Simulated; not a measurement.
# Mn: one candidate structure, part 2 of 3

Aim: relax Mn from this start, lonsdaleite type (P6_3/mmc, No. 194), and see where it ends.

DFT r2SCAN, scalar-relativistic, plane waves, PAW. The steps go on from the part before.

**4. A loose first relaxation**

File input.yaml:

```yaml
crystal:
  lattice:
    - [2.4811250979, 0.0, 0.0]
    - [-1.240562549, 2.1487173648, 0.0]
    - [0.0, 0.0, 8.186161243]
  atoms:
    - { symbol: Mn, position: [0.3333333333, 0.6666666667, 0.3682642687] }
    - { symbol: Mn, position: [0.6666666667, 0.3333333333, 0.8682642687] }
    - { symbol: Mn, position: [0.6666666667, 0.3333333333, 0.6317357313] }
    - { symbol: Mn, position: [0.3333333333, 0.6666666667, 0.1317357313] }
basis:
  ecutwfc: 500
kpoints:
  mp_grid: { grid: [9, 9, 2] }
hamiltonian:
  xc: r2scan
scf:
  occupations: { method: gaussian, width: 0.1 }
  lower_state_search: "off"
output:
  forces: true
  stress: true
  eigenvalues: true
relax:
  adjacent_minimum: "off"
  f_tol: 0.04
  max_steps: 70
  cell: { stress_tol: 0.4 }
```

Log:

```text
Warning: RAYON_NUM_THREADS=1 ignored (pool sized by the plan → 1); use --threads N
Engine: dft, aarch64-unknown-linux-gnu
Pseudopotentials: kind: paw
Pseudopotential: Mn, paw, valence charge 15, recommended cutoff 500 eV (meta_gga), Mn.paw
Functional definition: r2SCAN
  parameter k0 = 0.174
  parameter k1 = 0.065
  parameter a1 = 4.9479
  exchange = r2scan_x(k0 = k0, k1 = k1, a1 = a1)
  correlation = r2scan_c
Crystal: 4 atoms, lattice volume = 43.642 Å³
Basis set: ecut = 500 eV, 1115 PW (Γ), exchange–correlation on 80×80×240 points (64 copies of the dense FFT grid, shifted against one another)
Bands: 36, of which v1, the nominal top of the filled ones, is band 30 counted from 1 (29 counted from 0)
Symmetry: 24 space group operations
Space group: P63/mmc (ITA 194), of the structure as read, at distance tolerance 3.5e-5 Å
k-points: 24 of 162
Non-local potential: Mn, projectors of the file, l = 0: 3, l = 1: 2, l = 2: 3, l = 3: 1
PAW form: soft (Blöchl's): semilocal exchange-correlation on the pseudo side does not see the compensation charge
PAW frozen core: Mn, regenerated for the run's functional (the file was generated under x = pbe(κ = 0.804, μ = 0.2195149727645171), c = pbe(β = 0.06672455060314922))
PAW one-centre angular grid: Mn, 590 points (default); XC on 160 Gauss nodes
Initial density: superposition of atomic densities (neutral atoms: chi_scale 0, normalization atom), corrected by the library's trained network
Initial wavefunctions: pseudopotential atomic-orbital guess
Functional: x = r2scan, c = r2scan; τ floored in thin density (d = 2e-4 eV/Å³)
SCF iter   1: F=-15612.443280 eV  HF=-15612.338402 eV  |F-HF|=1.05e-1  |Δ(HF+E_count)|=         —  Δρ=2.07e-2  dr2=1.22e-1  dr2_τ=2.69e-1  ethr=1.77e-3  ⟨swp⟩=5.1  Hψ=6619  notcnv=0  defer=1
automatic band count: the SCF goes on with 42 bands, as 36 were too few: the levels above may hold too much charge
preconditioner: auto → none  [metal: Δε(μ)=0.036 eV  Ē_g=6.415 eV  σ=0.100 eV  W_gap=0.20  n_scr=6 (ndim 8)  ℏωp=29.7 eV  f_vac=0.000  D(μ)=5.47/eV (n_scr^D=66)  sad-step TF]
SCF iter   2: F=-15612.497086 eV  HF=-15612.526382 eV  |F-HF|=2.93e-2  |Δ(HF+E_count)|=   1.88e-1  Δρ=1.03e-2  dr2=5.02e-2  dr2_τ=1.16e-3  ethr=2.03e-4  ⟨swp⟩=2.0  Hψ=2192  notcnv=0  defer=78
SCF iter   3: F=-15612.510131 eV  HF=-15612.522673 eV  |F-HF|=1.25e-2  |Δ(HF+E_count)|=   3.71e-3  Δρ=5.66e-3  dr2=1.44e-2  dr2_τ=7.68e-4  ethr=8.36e-5  ⟨swp⟩=2.0  Hψ=1579  notcnv=0  defer=78
SCF iter   4: F=-15612.519596 eV  HF=-15612.519352 eV  |F-HF|=2.44e-4  |Δ(HF+E_count)|=   3.32e-3  Δρ=1.60e-3  dr2=5.69e-4  dr2_τ=2.74e-5  ethr=2.40e-5  ⟨swp⟩=2.0  Hψ=1623  notcnv=0  defer=78
SCF iter   5: F=-15612.519776 eV  HF=-15612.519753 eV  |F-HF|=2.38e-5  |Δ(HF+E_count)|=   4.00e-4  Δρ=5.88e-4  dr2=6.18e-5  dr2_τ=3.51e-6  ethr=9.49e-7  ⟨swp⟩=2.2  Hψ=1719  notcnv=0  defer=78
SCF iter   6: F=-15612.519803 eV  HF=-15612.519806 eV  |F-HF|=3.22e-6  |Δ(HF+E_count)|=   5.38e-5  Δρ=1.70e-4  dr2=6.91e-6  dr2_τ=1.25e-7  ethr=1.03e-7  ⟨swp⟩=2.0  Hψ=1312  notcnv=0  defer=78
SCF iter   7: F=-15612.519806 eV  HF=-15612.519806 eV  |F-HF|=1.52e-7  |Δ(HF+E_count)|=   1.76e-7  Δρ=3.45e-5  dr2=3.00e-7  dr2_τ=6.45e-9  ethr=1.15e-8  ⟨swp⟩=2.6  Hψ=1624  notcnv=0  defer=78
SCF iter   8: F=-15612.519806 eV  HF=-15612.519806 eV  |F-HF|=3.98e-8  |Δ(HF+E_count)|=   4.89e-9  Δρ=1.55e-5  dr2=6.50e-8  dr2_τ=7.78e-10  ethr=1.67e-10  ⟨swp⟩=9.0  Hψ=4327  notcnv=0
SCF 1 converged in 8 iterations: F = -15612.519806 eV  dr2 = 6.50e-8
relax step   1: F+E_penalty+E_count = -15612.51980622 eV  Δ(F+E_penalty+E_count) = +0.000e0 eV  max|allowed force component| = 4.495e-1 eV/Å  Δτ_max = 0.0000 Å  P = +0.758 GPa  Ω = 43.642 Å³  (8 SCF iters, dr2 threshold 1.00e-7 eV, accepted)
Crystal: 4 atoms, lattice volume = 43.846 Å³
Basis set: ecut = 500 eV, 1127 PW (Γ), exchange–correlation on 80×80×240 points (64 copies of the dense FFT grid, shifted against one another)
Bands: 42, of which v1, the nominal top of the filled ones, is band 30 counted from 1 (29 counted from 0)
Initial density: handed on by an earlier stage of this run
Initial wavefunctions: those handed on with the density
iter 1 solved again at ethr=1.09e-5 eV; its pass at ethr=3.10e-3 eV (dr2=6.55e-3 eV) is discarded
SCF iter   1: F=-15612.527818 eV  HF=-15612.525612 eV  |F-HF|=2.21e-3  |Δ(HF+E_count)|=         —  Δρ=3.55e-3  dr2=6.51e-3  dr2_τ=1.14e-2  ethr=1.09e-5  ⟨swp⟩=1.9  Hψ=3919  notcnv=0
preconditioner: auto → none  [metal: Δε(μ)=0.062 eV  Ē_g=6.376 eV  σ=0.100 eV  W_gap=0.31  n_scr=6 (ndim 8)  ℏωp=29.7 eV  f_vac=0.000  D(μ)=3.80/eV (n_scr^D=52)]
SCF iter   2: F=-15612.530069 eV  HF=-15612.532946 eV  |F-HF|=2.88e-3  |Δ(HF+E_count)|=   7.33e-3  Δρ=2.59e-3  dr2=3.26e-3  dr2_τ=1.43e-4  ethr=1.09e-5  ⟨swp⟩=2.2  Hψ=2098  notcnv=0
SCF iter   3: F=-15612.532118 eV  HF=-15612.532081 eV  |F-HF|=3.68e-5  |Δ(HF+E_count)|=   8.65e-4  Δρ=6.25e-4  dr2=4.01e-5  dr2_τ=1.10e-5  ethr=5.44e-6  ⟨swp⟩=2.0  Hψ=1432  notcnv=0
SCF iter   4: F=-15612.532124 eV  HF=-15612.532117 eV  |F-HF|=7.33e-6  |Δ(HF+E_count)|=   3.59e-5  Δρ=3.13e-4  dr2=1.28e-5  dr2_τ=1.61e-6  ethr=6.68e-8  ⟨swp⟩=2.2  Hψ=1662  notcnv=0
SCF iter   5: F=-15612.532128 eV  HF=-15612.532128 eV  |F-HF|=3.52e-7  |Δ(HF+E_count)|=   1.13e-5  Δρ=1.14e-4  dr2=2.32e-6  dr2_τ=2.12e-7  ethr=2.14e-8  ⟨swp⟩=2.0  Hψ=1740  notcnv=0
SCF iter   6: F=-15612.532129 eV  HF=-15612.532129 eV  |F-HF|=6.56e-8  |Δ(HF+E_count)|=   8.66e-7  Δρ=1.87e-5  dr2=1.13e-7  dr2_τ=1.95e-9  ethr=6.67e-10  ⟨swp⟩=3.6  Hψ=4567  notcnv=0
SCF 2 converged in 6 iterations: F = -15612.532129 eV  dr2 = 1.13e-7
relax step   2: F+E_penalty+E_count = -15612.53212890 eV  Δ(F+E_penalty+E_count) = -1.232e-2 eV  max|allowed force component| = 3.196e-1 eV/Å  Δτ_max = 0.0060 Å  P = +0.109 GPa  Ω = 43.846 Å³  energy of the carried Pulay correction = -8.786e-5 eV  (6 SCF iters, dr2 threshold 4.00e-7 eV, accepted)
Crystal: 4 atoms, lattice volume = 43.928 Å³
iter 1 solved again at ethr=5.59e-5 eV; its pass at ethr=3.10e-3 eV (dr2=3.35e-2 eV) is discarded
SCF iter   1: F=-15612.516332 eV  HF=-15612.506523 eV  |F-HF|=9.81e-3  |Δ(HF+E_count)|=         —  Δρ=7.32e-3  dr2=3.31e-2  dr2_τ=6.61e-2  ethr=5.59e-5  ⟨swp⟩=1.5  Hψ=3789  notcnv=0
preconditioner: auto → none  [metal: Δε(μ)=0.022 eV  Ē_g=6.424 eV  σ=0.100 eV  W_gap=0.12  n_scr=6 (ndim 8)  ℏωp=29.6 eV  f_vac=0.000  D(μ)=3.66/eV (n_scr^D=52)]
SCF iter   2: F=-15612.528926 eV  HF=-15612.541613 eV  |F-HF|=1.27e-2  |Δ(HF+E_count)|=   3.51e-2  Δρ=4.93e-3  dr2=1.45e-2  dr2_τ=7.48e-4  ethr=5.52e-5  ⟨swp⟩=2.0  Hψ=2045  notcnv=0
SCF iter   3: F=-15612.537986 eV  HF=-15612.537778 eV  |F-HF|=2.08e-4  |Δ(HF+E_count)|=   3.83e-3  Δρ=1.32e-3  dr2=2.07e-4  dr2_τ=4.43e-5  ethr=2.42e-5  ⟨swp⟩=2.0  Hψ=1711  notcnv=0  defer=3
SCF iter   4: F=-15612.538050 eV  HF=-15612.537957 eV  |F-HF|=9.30e-5  |Δ(HF+E_count)|=   1.78e-4  Δρ=7.41e-4  dr2=4.28e-5  dr2_τ=8.59e-6  ethr=3.44e-7  ⟨swp⟩=2.1  Hψ=1438  notcnv=0  defer=3
SCF iter   5: F=-15612.538058 eV  HF=-15612.538061 eV  |F-HF|=2.97e-6  |Δ(HF+E_count)|=   1.04e-4  Δρ=2.55e-4  dr2=1.35e-5  dr2_τ=9.73e-7  ethr=7.13e-8  ⟨swp⟩=2.0  Hψ=1720  notcnv=0  defer=3
SCF iter   6: F=-15612.538064 eV  HF=-15612.538064 eV  |F-HF|=3.37e-8  |Δ(HF+E_count)|=   3.57e-6  Δρ=2.26e-5  dr2=8.68e-8  dr2_τ=5.39e-9  ethr=6.67e-10  ⟨swp⟩=5.8  Hψ=5084  notcnv=0
SCF 3 converged in 6 iterations: F = -15612.538064 eV  dr2 = 8.68e-8
relax step   3: F+E_penalty+E_count = -15612.53806416 eV  Δ(F+E_penalty+E_count) = -5.935e-3 eV  max|allowed force component| = 1.809e-1 eV/Å  Δτ_max = 0.0150 Å  P = +1.357 GPa  Ω = 43.928 Å³  energy of the carried Pulay correction = -1.235e-4 eV  (6 SCF iters, dr2 threshold 4.00e-7 eV, accepted)
Crystal: 4 atoms, lattice volume = 44.090 Å³
Basis set: ecut = 500 eV, 1151 PW (Γ), exchange–correlation on 80×80×240 points (64 copies of the dense FFT grid, shifted against one another)
iter 1 solved again at ethr=2.80e-6 eV; its pass at ethr=3.10e-3 eV (dr2=1.68e-3 eV) is discarded
SCF iter   1: F=-15612.539139 eV  HF=-15612.537635 eV  |F-HF|=1.50e-3  |Δ(HF+E_count)|=         —  Δρ=1.51e-3  dr2=1.77e-3  dr2_τ=4.90e-3  ethr=2.80e-6  ⟨swp⟩=2.0  Hψ=4254  notcnv=0
preconditioner: auto → none  [metal: Δε(μ)=0.022 eV  Ē_g=6.393 eV  σ=0.100 eV  W_gap=0.12  n_scr=6 (ndim 8)  ℏωp=29.6 eV  f_vac=0.000  D(μ)=3.77/eV (n_scr^D=52)]
SCF iter   2: F=-15612.540010 eV  HF=-15612.540457 eV  |F-HF|=4.46e-4  |Δ(HF+E_count)|=   2.82e-3  Δρ=6.70e-4  dr2=5.51e-4  dr2_τ=4.46e-5  ethr=2.80e-6  ⟨swp⟩=2.0  Hψ=1839  notcnv=0
SCF iter   3: F=-15612.540321 eV  HF=-15612.540306 eV  |F-HF|=1.54e-5  |Δ(HF+E_count)|=   1.51e-4  Δρ=3.04e-4  dr2=1.39e-5  dr2_τ=1.55e-6  ethr=9.19e-7  ⟨swp⟩=2.0  Hψ=1429  notcnv=0
SCF iter   4: F=-15612.540324 eV  HF=-15612.540329 eV  |F-HF|=4.85e-6  |Δ(HF+E_count)|=   2.30e-5  Δρ=1.80e-4  dr2=7.12e-6  dr2_τ=2.67e-7  ethr=2.32e-8  ⟨swp⟩=2.0  Hψ=1744  notcnv=0
SCF iter   5: F=-15612.540329 eV  HF=-15612.540329 eV  |F-HF|=7.69e-7  |Δ(HF+E_count)|=   6.17e-7  Δρ=8.98e-5  dr2=2.23e-6  dr2_τ=8.26e-8  ethr=1.19e-8  ⟨swp⟩=2.0  Hψ=1743  notcnv=0
SCF iter   6: F=-15612.540330 eV  HF=-15612.540330 eV  |F-HF|=8.00e-8  |Δ(HF+E_count)|=   2.32e-7  Δρ=2.63e-5  dr2=1.87e-7  dr2_τ=6.25e-9  ethr=6.67e-10  ⟨swp⟩=3.6  Hψ=4290  notcnv=0
SCF 4 converged in 6 iterations: F = -15612.540330 eV  dr2 = 1.87e-7
relax step   4: F+E_penalty+E_count = -15612.54032965 eV  Δ(F+E_penalty+E_count) = -2.265e-3 eV  max|allowed force component| = 1.568e-2 eV/Å  Δτ_max = 0.0035 Å  P = -0.112 GPa  Ω = 44.090 Å³  energy of the carried Pulay correction = -1.932e-4 eV  (6 SCF iters, dr2 threshold 4.00e-7 eV, accepted)
Initial wavefunctions: pseudopotential atomic-orbital guess (no wavefunctions were taken with the density)
iter 1 solved again at ethr=1.38e-8 eV; its pass at ethr=3.10e-3 eV (dr2=8.30e-6 eV) is discarded
SCF iter   1: F=-15612.540531 eV  HF=-15612.540531 eV  |F-HF|=8.34e-8  |Δ(HF+E_count)|=         —  Δρ=2.71e-5  dr2=1.37e-7  dr2_τ=3.62e-8  ethr=1.38e-8  ⟨swp⟩=3.8  Hψ=6407  notcnv=0
preconditioner: auto → none  [metal: Δε(μ)=0.016 eV  Ē_g=6.395 eV  σ=0.100 eV  W_gap=0.09  n_scr=6 (ndim 8)  ℏωp=29.6 eV  f_vac=0.000  D(μ)=3.77/eV (n_scr^D=52)]
SCF iter   2: F=-15612.540528 eV  HF=-15612.540528 eV  |F-HF|=6.27e-8  |Δ(HF+E_count)|=   3.25e-6  Δρ=2.15e-5  dr2=1.20e-7  dr2_τ=7.94e-9  ethr=2.28e-10  ⟨swp⟩=2.0  Hψ=1703  notcnv=0
SCF iter   3: F=-15612.540528 eV  HF=-15612.540528 eV  |F-HF|=1.14e-8  |Δ(HF+E_count)|=   1.47e-8  Δρ=8.10e-6  dr2=4.19e-9  dr2_τ=5.55e-9  ethr=2.01e-10  ⟨swp⟩=2.0  Hψ=1322  notcnv=0
SCF iter   4: F=-15612.540528 eV  HF=-15612.540528 eV  |F-HF|=5.58e-10  |Δ(HF+E_count)|=   1.29e-8  Δρ=1.73e-6  dr2=2.03e-10  dr2_τ=1.84e-10  ethr=4.27e-12  ⟨swp⟩=5.2  Hψ=3542  notcnv=0
SCF 5 converged in 4 iterations: F = -15612.540528 eV  dr2 = 2.03e-10
relax step   5: F+E_penalty+E_count = -15612.54052774 eV  Δ(F+E_penalty+E_count) = -1.981e-4 eV  max|allowed force component| = 1.541e-2 eV/Å  Δτ_max = 0.0000 Å  P = -0.102 GPa  Ω = 44.090 Å³  stress off target by 1.35e-1 GPa  SCF on the basis re-selected at this cell (its energy is not comparable with the rows above)  (4 SCF iters)
basis re-selected at this cell: Δ(F+E_penalty+E_count) = -1.981e-4 eV, ΔP = +0.010 GPa vs the last step (what re-selecting the basis moved, of the pressure what is left beyond the Pulay correction that the steps carried, after the strain that the cell walked since its last selection, with what the two solves' SCF thresholds leave and, on support functions, any second-order correction that the steps lacked; it is no measure of the basis error at this ecutwfc). This SCF's stress stands 1.35e-1 GPa from its target on what of the cell is left free (relax.cell.stress_tol is 4.00e-1 GPa) and its largest allowed force component is 1.54e-2 eV/Å (relax.f_tol is 4.00e-2 eV/Å): within both
SCF converged after 4 iterations
Free energy (F): -15612.540528 eV
Harris-Foulkes:  -15612.540528 eV  (|F-HF|=5.58e-10)
Internal energy: -15612.521676 eV  (E = F + TS)
E sigma→0 (E₀):  -15612.531102 eV
Entropy (-TS):   -0.018852 eV (-4.713 meV/atom)
Fermi energy:    19.740925 eV
--- Per-component energies (eV) ---
  E_band       = -739.364847
  E_kinetic    = 1244.270720
  E_local      = -6627.253059  (includes V_loc(G=0)·N_el)
  E_nonlocal   = 958.746545
  E_hartree    = 2772.594200
  E_xc         = -446.729768
  E_vxc        = -659.196348  (∫ρ·V_xc dr)
  E_paw        = -5232.171943  (= ΣΔE_a)
  E_vpaw       = -1246.798751  (= ΣTr[D̂ρ^β])
  E_aug_tail   = -0.000017  (compensation charges beyond the density's cutoff)
  E_vtau       = 45.677408  (kinetic-family band-sum trace: ∫τ·v_τ [+ j·A + Jᵃ·Aᵃ] dr)
  E_ewald      = -8280.846182
  E_core_change = -1.132172  (= ΣΔE_core)
  E_smearing   = -0.018852  (= −TS)
  E_closure    = -0.000000  (closes the sum)
  Σ components = -15612.540528   (vs F -15612.540528, Δ=0.00e0)
--- Forces (eV/Å), atoms counted from 1 ---
  atom   1  Mn     0.00000000     0.00000000     0.01540761
  atom   2  Mn    -0.00000000    -0.00000000     0.01540761
  atom   3  Mn    -0.00000000     0.00000000    -0.01540761
  atom   4  Mn     0.00000000     0.00000000    -0.01540761
  max |Σ_I F_I| component: 3.70e-17 eV/Å
--- Stress (GPa, compression-positive) ---
       -0.134996       0.000000       0.000000
        0.000000      -0.134996      -0.000000
        0.000000      -0.000000      -0.035237
  P = ⅓ Tr σ = -0.1017 GPa (-1.017 kbar)
--- Band table (eV; the first three rows and the last of 24) ---
  k-point 0: bands = ["-62.7681", "-62.7301", "-62.3547", "-62.3144", "-31.2538", "-31.0244", "-29.7511", "-29.7511", "-29.7266", "-29.7266", "-29.5198", "-29.5198", "-29.4944", "-29.4944", "-29.4022", "-29.1477", "10.9942", "12.9202", "13.4962", "16.1961", "16.2836", "16.9705", "18.4390", "18.4390", "18.4760", "18.4760", "19.0690", "19.0690", "19.1559", "19.2419", "19.2419", "19.3841", "19.3841", "19.4080", "19.4080", "20.1822", "21.4704", "21.4704", "22.0396", "22.0396", "29.1432", "34.1889"]
  k-point 1: bands = ["-62.7500", "-62.7500", "-62.3336", "-62.3336", "-31.1468", "-31.1468", "-29.7395", "-29.7395", "-29.7395", "-29.7395", "-29.5064", "-29.5064", "-29.5064", "-29.5064", "-29.2672", "-29.2672", "11.6186", "11.6186", "14.8496", "14.8496", "17.1715", "17.1715", "18.5321", "18.5321", "18.5321", "18.5321", "18.9496", "18.9496", "18.9496", "18.9496", "19.3693", "19.3693", "19.5169", "19.5169", "19.5169", "19.5169", "21.7644", "21.7644", "21.7644", "21.7644", "31.1363", "31.1363"]
  k-point 2: bands = ["-62.7550", "-62.7191", "-62.3427", "-62.3046", "-31.2355", "-31.0191", "-29.8219", "-29.7984", "-29.7690", "-29.7415", "-29.5842", "-29.5645", "-29.5362", "-29.5078", "-29.3816", "-29.1469", "11.4734", "13.3095", "13.8680", "16.2214", "16.6623", "16.7588", "17.8559", "18.2975", "18.3617", "18.5937", "18.7145", "19.0005", "19.0306", "19.1284", "19.1399", "19.3770", "19.4640", "19.4847", "19.6292", "21.3084", "21.3895", "21.9945", "22.0480", "22.1597", "29.1178", "34.6911"]
  k-point 23: bands = ["-62.6328", "-62.6328", "-62.2289", "-62.2289", "-31.0245", "-31.0245", "-30.1611", "-30.1611", "-30.1588", "-30.1588", "-29.8794", "-29.8794", "-29.8778", "-29.8778", "-29.1988", "-29.1988", "15.9004", "15.9004", "15.9977", "15.9977", "16.5846", "16.5846", "16.9650", "16.9650", "17.3550", "17.3550", "19.1134", "19.1134", "19.3645", "19.3645", "20.6922", "20.6922", "20.8166", "20.8166", "22.0981", "22.0981", "26.8843", "26.8843", "27.1416", "27.1416", "28.9796", "28.9796"]
--- Relaxed structure (4 steps of the walk, 4 accepted, 1 SCFs on fresh bases) ---
  F+E_penalty+E_count = -15612.54052774 eV   max|allowed force component| = 1.541e-2 eV/Å   (the final SCF, on the basis selected at the relaxed cell)
  cell:  # Å, volume = 44.0904 Å³
    - [2.4943816959366303, 2.9021664196659523e-11, 0.0]
    - [-1.2471908479934486, 2.160197915401522, 0.0]
    - [0.0, 0.0, 8.18253669289903]
  atoms:
    - { symbol: Mn, position: [0.3333333333333333, 0.6666666666666666, 0.36611170935660686] }
    - { symbol: Mn, position: [0.6666666666666667, 0.3333333333333333, 0.866111709356607] }
    - { symbol: Mn, position: [0.6666666666666667, 0.3333333333333333, 0.6338882906433935] }
    - { symbol: Mn, position: [0.3333333333333333, 0.6666666666666666, 0.13388829064339322] }
```

Wall time 27 s (1 thread of an Arm CPU, shared host); peak memory 0.44 GiB.

Relaxation path:

| step | energy from step 1 (eV/cell) | largest force component (eV/Å) | pressure (GPa) | volume (Å³) |
| --- | --- | --- | --- | --- |
| 1 | 0.0000 | 0.4495 | 0.76 | 43.64 |
| 2 | -0.0123 | 0.3196 | 0.11 | 43.85 |
| 3 | -0.0183 | 0.1809 | 1.36 | 43.93 |
| 4 | -0.0205 | 0.0157 | -0.11 | 44.09 |
| 5 | -0.0207 | 0.0154 | -0.10 | 44.09 |

Step 1 is the start. Step 5 repeats the geometry before it on a plane-wave basis chosen anew for that cell, so its energy need not be comparable with the rows above.

|  | before | after | change |
| --- | --- | --- | --- |
| a (Å) | 2.481 | 2.494 | +0.5 % |
| b (Å) | 2.481 | 2.494 | +0.5 % |
| c (Å) | 8.186 | 8.183 | 0.0 % |
| volume (Å³/atom) | 10.91 | 11.02 | +1.0 % |
| shortest distance (Å) | 1.936 | 1.900 | -1.9 % |
| space group (0.01 Å) | P6_3/mmc | P6_3/mmc | same |

The run keeps the 24 symmetry operations of the start, so it could not have lowered the symmetry.

(Continued in part 3 of 3.)
